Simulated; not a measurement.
# Zn3SeS2: the cost of one run

Computed with an electronic-structure code (DFT PBE, scalar-relativistic, plane waves, PAW, unless a step's input says otherwise).

## 1. Starting point

The structure is hexagonal, space group P6_3mc (No. 186). The conventional cell has a = 3.831 Å, b = 3.831 Å, c = 18.799 Å, α = 90.00°, β = 90.00°, γ = 120.00°. Zn (site symmetry 3m) is surrounded by 3 Se at 2.33 Å and 1 S at 2.41 Å. Zn (site symmetry 3m) has 3 S at 2.33 Å and 1 Se at 2.41 Å as nearest neighbours. Zn (site symmetry 3m) is surrounded by 4 S at 2.33 to 2.41 Å. Se (site symmetry 3m) is surrounded by 4 Zn at 2.33 to 2.41 Å. S (site symmetry 3m) has 4 Zn at 2.33 to 2.41 Å as nearest neighbours.

Structure file:

```xyz
12
Lattice="3.8307 0.0000 0.0000 -1.9153 3.3175 0.0000 0.0000 0.0000 18.7986" Properties=species:S:1:pos:R:3 pbc="T T T"
Zn    0.0000    2.2116    0.0000
Zn    0.0000    2.2116    6.2662
Zn    0.0000    2.2116   12.5324
Zn    1.9153    1.1058    3.1331
Zn    1.9153    1.1058    9.3993
Zn    1.9153    1.1058   15.6655
Se    0.0000    2.2116    8.6787
Se    1.9153    1.1058   18.0780
S     0.0000    2.2116    2.4125
S     0.0000    2.2116   14.9449
S     1.9153    1.1058    5.5456
S     1.9153    1.1058   11.8118
```

The start is an ordering of an alloy on its end members' structure types: elements ordered on the sites of the ZnS type, S/Se on S (P6_3mc, No. 186).

## 2. A first look at the guess

File input.yaml:

```yaml
crystal:
  lattice:
    - [3.83069007, 0.0, 0.0]
    - [-1.91534503, 3.31747491, 0.0]
    - [0.0, 0.0, 18.79863355]
  atoms:
    - { symbol: Zn, position: [0.33333333, 0.66666667, 0.0] }
    - { symbol: Zn, position: [0.33333333, 0.66666667, 0.33333333] }
    - { symbol: Zn, position: [0.33333333, 0.66666667, 0.66666667] }
    - { symbol: Zn, position: [0.66666667, 0.33333333, 0.16666667] }
    - { symbol: Zn, position: [0.66666667, 0.33333333, 0.5] }
    - { symbol: Zn, position: [0.66666667, 0.33333333, 0.83333333] }
    - { symbol: Se, position: [0.33333333, 0.66666667, 0.46166666] }
    - { symbol: Se, position: [0.66666667, 0.33333333, 0.96166666] }
    - { symbol: S, position: [0.33333333, 0.66666667, 0.12833333] }
    - { symbol: S, position: [0.33333333, 0.66666667, 0.795] }
    - { symbol: S, position: [0.66666667, 0.33333333, 0.295] }
    - { symbol: S, position: [0.66666667, 0.33333333, 0.62833333] }
basis:
  ecutwfc: 420
kpoints:
  mp_grid: { grid: [6, 6, 1] }
hamiltonian:
  xc: pbe
scf:
  occupations: { method: gaussian, width: 0.1 }
  lower_state_search: "off"
output:
  forces: true
  stress: true
  eigenvalues: true
```

Run with:

```sh
> dft run input.yaml --threads 1 --pin off --max-ram 2560MiB --backend cpu --events-out ev --progress --plain --runs-dir out
```

**Question.** How long does this run take on 1 thread of Arm Neoverse V2, shared host, and how much memory does it need?

About 13 s, with a peak of 0.46 GiB.
